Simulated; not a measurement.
# HBrCl (doublet): inputs that go wrong at distance Cl1–H2 along a hydrogen transfer = 1.428 Å

2 inputs are run for HBrCl (doublet) as typed; the log has to tell whether the result can be used and what must change.

Computed with an electronic-structure code, Gaussian basis. Level: the settings change from run to run.

### Step 1. What is computed

The geometry derives from fragments relaxed apart (PBE0/def2-TZVP) and kept rigid, so it is no stationary point. A hydrogen atom is moved between rigid fragments. No spin-orbit coupling is included. 

3 atoms, charge 0, spin multiplicity 2.

Atoms are counted from 1 here; the program's logs count them from 0.

Bond lengths: Cl1–H2 1.428 Å, H2–Br3 1.729 Å. Angles: Cl1–H2–Br3 180.0°.

### Step 2. Attempt 1

The input, in.yaml:

```yaml
crystal:
  periodic: [false, false, false]
  atoms:
    - {symbol: Cl, position_ang: [0.000000, 0.000000, -1.528333]}
    - {symbol: H, position_ang: [0.000000, 0.000000, -0.100333]}
    - {symbol: Br, position_ang: [0.000000, 0.000000, 1.628667]}
basis:
  gaussian: {orbitals: cc-pVDZ}
magnetization: {spin_polarized: false, initial_magnetization: 1}
correlation: {method: fic_mrcisd_q, electrons: outside_noble_gas, active_space: {window: {electrons: 3, orbitals: 3}, places: [1, 2]}}
```

Run with:

```bash
$ dft run in.yaml --threads 1 --pin off --events-out ev --progress --plain --max-ram 2393MiB
```

What it wrote:

```text
Error: invalid value for `correlation.active_space`: name one of window, places and ras
```

It took 0.03 s on 1 thread of Arm Neoverse V1, shared host.

Diagnosis: The run was refused. The active space is defined twice. To mend it, keep one definition.

### Step 3. Attempt 2

The input, in.yaml:

```yaml
crystal:
  periodic: [false, false, false]
  atoms:
    - {symbol: Cl, position_ang: [0.000000, 0.000000, -1.528333]}
    - {symbol: H, position_ang: [0.000000, 0.000000, -0.100333]}
    - {symbol: Br, position_ang: [0.000000, 0.000000, 1.628667]}
basis:
  gaussian: {orbitals: STO-3G}
magnetization: {spin_polarized: false, initial_magnetization: 2}
hamiltonian: {pseudopotentials: {relativity: none}}
correlation: {method: ccsd, electrons: valence}
```

The command is unchanged.

What it wrote:

```text
Error: a molecule whose nuclei and cores have a total charge of 53 cannot have a net charge of 0 together with 2 unpaired electrons
```

Run time: 0.03 s. Hardware: 1 thread of Arm Neoverse V1, shared host.

What is wrong: The run was refused. The number of unpaired electrons doesn't fit the electron count. To mend it, make charge and initial_magnetization agree.

### Step 4. How the runs ended

| attempt | level | ended | cause | time |
| --- | --- | --- | --- | --- |
| 1 | MRCISD+Q(3,3)/cc-pVDZ | refused | the active space is defined twice | 0.03 s |
| 2 | CCSD on ROHF/STO-3G | refused | the number of unpaired electrons doesn't fit the electron count | 0.03 s |

2 refused.
